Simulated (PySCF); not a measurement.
# C₂BrF₅: NMR shieldings, spin-spin couplings, relativistic core levels, part 2 of 2

PySCF 2.14.0. Atoms count from 0.

### 8 NMR shieldings: PBE/pcJ-1 Br:dyall-v2z, spin-free

What the job is given:

```
{"job": {"kind": "hnmr", "xc": "PBE", "basis": {"default": "pcJ-1", "Br": "dyall-v2z"}, "rel": "sf"}, "charge": 0, "multiplicity": 1}
F     -1.630023     0.000403    -0.744650
C     -0.694729     0.363990     0.121711
F     -0.507921     1.668934     0.027673
F     -1.100877     0.063476     1.343034
C      0.610293    -0.395261    -0.214017
F      0.965191    -0.091715    -1.455923
F      0.370595    -1.698235    -0.139716
Br     2.030987     0.077518     1.004069
```

Level: PBE/pcJ-1 Br:dyall-v2z GIAO NMR shielding, spin-free X2C, Gaussian nuclei, gas phase.

Output:

```text
spin-free SCF
coarse grid: 44192 points
cycle   1  E = -3181.1137889644  dE =  1.289e+00  |g| = 1.175e+00  |ddm| = 2.682e+00
cycle   2  E = -3180.3294722693  dE =  7.843e-01  |g| = 2.554e+00  |ddm| = 1.800e+00
cycle   3  E = -3181.3163857967  dE = -9.869e-01  |g| = 1.282e-01  |ddm| = 1.317e+00
cycle   4  E = -3181.3162426821  dE =  1.431e-04  |g| = 1.196e-01  |ddm| = 1.855e-01
cycle   5  E = -3181.3190282618  dE = -2.786e-03  |g| = 2.256e-02  |ddm| = 1.179e-01
cycle   6  E = -3181.3191423773  dE = -1.141e-04  |g| = 4.779e-03  |ddm| = 2.632e-02
cycle   7  E = -3181.3191458616  dE = -3.484e-06  |g| = 1.673e-03  |ddm| = 4.567e-03
final grid: 93512 points
cycle   8  E = -3181.3192157746  dE =  8.266e-07  |g| = 3.268e-03  |ddm| = 2.443e-03
cycle   9  E = -3181.3192118797  dE =  3.895e-06  |g| = 6.114e-03  |ddm| = 4.812e-03
cycle  10  E = -3181.3192171055  dE = -5.226e-06  |g| = 2.757e-04  |ddm| = 3.336e-03
cycle  11  E = -3181.3192171057  dE = -2.046e-10  |g| = 2.796e-04  |ddm| = 3.030e-04
cycle  12  E = -3181.3192171168  dE = -1.108e-08  |g| = 3.000e-05  |ddm| = 1.444e-04
cycle  13  E = -3181.3192171169  dE = -1.360e-10  |g| = 5.236e-06  |ddm| = 2.902e-05
converged SCF energy = -3181.3192171169
check of the scalar solution
cycle   1  E = -3181.3192171169  dE = -3.181e+03  |FDS-SDF| = 5.236e-06
cycle   2  E = -3181.3192171169  dE =  2.274e-12  |FDS-SDF| = 9.138e-06
converged, E = -3181.3192171169

Field gradients (au) and densities at the nuclei (bohr^-3)
atom        Vxx        Vyy        Vzz        centre      nuclear mean
  0 F     -1.3863    -1.3997     2.7860        450.351        450.331
  1 C      0.1737     0.1789    -0.3525        126.095        126.093
  2 F     -1.3786    -1.4092     2.7877        450.348        450.328
  3 F     -1.3778    -1.4096     2.7874        450.348        450.328
  4 C      0.0603     0.2573    -0.3176        126.178        126.176
  5 F     -1.3902    -1.4526     2.8428        450.384        450.365
  6 F     -1.3912    -1.4525     2.8437        450.384        450.365
  7 Br    -4.1541    -4.2535     8.4076      40849.088      40789.154
without picture change
  7 Br                           8.6936                     66308.177

Core orbital energies (eV)
atom   shell        mean    spread
  7 Br 1s       -13301.841   0.000
  7 Br 2s        -1730.948   0.000
  7 Br 3s         -237.596   0.000
  7 Br 4s          -20.811   0.000
  7 Br 2p        -1526.765   0.132
  7 Br 3p         -173.113   0.422
  7 Br 3d          -66.449   0.426

Shielding tensors (ppm)
atom      isotropic    diamagn.    paramagn.     s11        s22        s33       span
  0 F       266.17      472.14     -205.98     195.85     265.94     336.70     140.85
  1 C        50.25      241.64     -191.39      35.69      55.10      59.95      24.27
  2 F       256.84      472.10     -215.27     191.55     250.67     328.29     136.73
  3 F       256.84      472.14     -215.29     191.44     250.84     328.25     136.82
  4 C        36.37      241.08     -204.71      11.08      37.51      60.52      49.44
  5 F       232.17      471.82     -239.66     145.83     261.71     288.96     143.14
  6 F       232.11      471.85     -239.74     145.81     261.56     288.95     143.14
  7 Br     1744.76     3136.05    -1391.29     971.46    1290.83    2971.98    2000.52
```

Run time: 25 s. Hardware: 1 thread of Arm Neoverse V1, shared host; peak memory 1.1 GiB.

### 9 Spin-spin couplings: PBE/pcJ-1 Br:dyall-v2z, spin-free

The job, as its differences from that of step 8:

```diff
@@ -1,2 +1,2 @@
-{"job": {"kind": "hnmr", "xc": "PBE", "basis": {"default": "pcJ-1", "Br": "dyall-v2z"}, "rel": "sf"}, "charge": 0, "multiplicity": 1}
+{"job": {"kind": "hj", "xc": "PBE", "basis": {"default": "pcJ-1", "Br": "dyall-v2z"}, "rel": "sf", "atoms": [7]}, "charge": 0, "multiplicity": 1}
 F     -1.630023     0.000403    -0.744650
```

With the program's defaults for keys left out, this is: PBE/pcJ-1 Br:dyall-v2z indirect spin-spin coupling, X2C without spin-orbit coupling, Gaussian nuclei, gas phase.

Output:

```text
spin-free SCF
coarse grid: 44192 points
cycle   1  E = -3181.1137889644  dE =  1.289e+00  |g| = 1.175e+00  |ddm| = 2.682e+00
cycle   2  E = -3180.3294722693  dE =  7.843e-01  |g| = 2.554e+00  |ddm| = 1.800e+00
cycle   3  E = -3181.3163857967  dE = -9.869e-01  |g| = 1.282e-01  |ddm| = 1.317e+00
cycle   4  E = -3181.3162426821  dE =  1.431e-04  |g| = 1.196e-01  |ddm| = 1.855e-01
cycle   5  E = -3181.3190282618  dE = -2.786e-03  |g| = 2.256e-02  |ddm| = 1.179e-01
cycle   6  E = -3181.3191423773  dE = -1.141e-04  |g| = 4.779e-03  |ddm| = 2.632e-02
cycle   7  E = -3181.3191458616  dE = -3.484e-06  |g| = 1.673e-03  |ddm| = 4.567e-03
final grid: 93512 points
cycle   8  E = -3181.3192157746  dE =  8.266e-07  |g| = 3.268e-03  |ddm| = 2.443e-03
cycle   9  E = -3181.3192118797  dE =  3.895e-06  |g| = 6.114e-03  |ddm| = 4.812e-03
cycle  10  E = -3181.3192171055  dE = -5.226e-06  |g| = 2.757e-04  |ddm| = 3.336e-03
cycle  11  E = -3181.3192171057  dE = -2.046e-10  |g| = 2.796e-04  |ddm| = 3.030e-04
cycle  12  E = -3181.3192171168  dE = -1.108e-08  |g| = 3.000e-05  |ddm| = 1.444e-04
cycle  13  E = -3181.3192171169  dE = -1.360e-10  |g| = 5.236e-06  |ddm| = 2.902e-05
converged SCF energy = -3181.3192171169
two-component SCF
cycle   1  E = -3181.3192171170  dE = -3.181e+03  |FDS-SDF| = 5.236e-06
cycle   2  E = -3181.3192171169  dE =  2.910e-11  |FDS-SDF| = 9.138e-06
converged, E = -3181.3192171169

Indirect spin-spin couplings
  i        j     bonds      J/Hz   K/1e19 T2/J   anisotropy/Hz
  7  79Br   0  19F    3       33.78       11.88        33.3
  7  79Br   1  13C    2       12.78       16.83        42.1
  7  79Br   2  19F    3       -5.88       -2.07        50.6
  7  79Br   3  19F    3       -5.87       -2.06        50.6
  7  79Br   4  13C    1     -237.98     -313.33       241.2
  7  79Br   5  19F    2      -21.82       -7.68      -406.1
  7  79Br   6  19F    2      -22.01       -7.74      -406.1
```

It took 39 s on 1 thread of Arm Neoverse V1, shared host; peak memory 0.9 GiB.

### 10 Shieldings side by side

| run | Br7 | C4 | F6 | F5 | F0 | F2 | F3 | time |
| --- | --- | --- | --- | --- | --- | --- | --- | --- |
| step 3, PBE/pcJ-1 Br:dyall-v2z, spin–orbit | 2075.2 | 55.9 | 238.3 | 238.4 | 271.9 | 261.7 | 261.7 | 64 s |
| step 6, PBE/pcJ-1 Br:dyall-v2z, non-relativistic | 1778.1 | 37.2 | 233.2 | 233.3 | 267.0 | 257.4 | 257.4 | 22 s |
| step 8, PBE/pcJ-1 Br:dyall-v2z, spin-free | 1744.8 | 36.4 | 232.1 | 232.2 | 266.2 | 256.8 | 256.8 | 25 s |

### 11 Summary of results

This closing draws on all 2 parts.

| quantity | value |
| --- | --- |
| point group | Cs |
| rotational constants (main isotopes) | 2.24, 1.05, 0.96 GHz |
| energy from spin-orbit coupling (step 3, PBE/pcJ-1 Br:dyall-v2z, spin–orbit) | -0.0783 Eh |
| shieldings (step 3, PBE/pcJ-1 Br:dyall-v2z, spin–orbit) | F0 271.9, C1 53.6, F2 261.7, F3 261.7, C4 55.9, F5 238.4, F6 238.3, Br7 2075.2 ppm |
| energy from spin-orbit coupling (step 4, PBE/pcJ-1 Br:dyall-v2z, spin–orbit) | -0.0783 Eh |
| largest reduced coupling (step 4, PBE/pcJ-1 Br:dyall-v2z, spin–orbit) | Br7–C4: J = -216.1 Hz, K = -285·10¹⁹ T²/J |
| Br7 3d5/2 binding energy (step 5, PBE/pcJ-1 Br:dyall-v2z, spin–orbit) | 76.9 eV, 3d3/2 78.0 eV |
| energy from spin-orbit coupling (step 5, PBE/pcJ-1 Br:dyall-v2z, spin–orbit) | -0.0783 Eh |
| shieldings (step 6, PBE/pcJ-1 Br:dyall-v2z, non-relativistic) | F0 267.0, C1 50.4, F2 257.4, F3 257.4, C4 37.2, F5 233.3, F6 233.2, Br7 1778.1 ppm |
| largest reduced coupling (step 7, PBE/pcJ-1 Br:dyall-v2z, non-relativistic) | Br7–C4: J = -209.6 Hz, K = -276·10¹⁹ T²/J |
| shieldings (step 8, PBE/pcJ-1 Br:dyall-v2z, spin-free) | F0 266.2, C1 50.2, F2 256.8, F3 256.8, C4 36.4, F5 232.2, F6 232.1, Br7 1744.8 ppm |
| largest reduced coupling (step 9, PBE/pcJ-1 Br:dyall-v2z, spin-free) | Br7–C4: J = -238.0 Hz, K = -313·10¹⁹ T²/J |

**Reading.** The optimisation took 8 steps and gained 0.031 eV; among the close pairs (by a distance rule), C4–Br7 changed most, from 1.955 to 1.930 Å. In step 3, Br7 has the widest tensor, 1801 ppm. Br7 moves most between the runs, by 330 ppm; the labels say what changes from run to run.
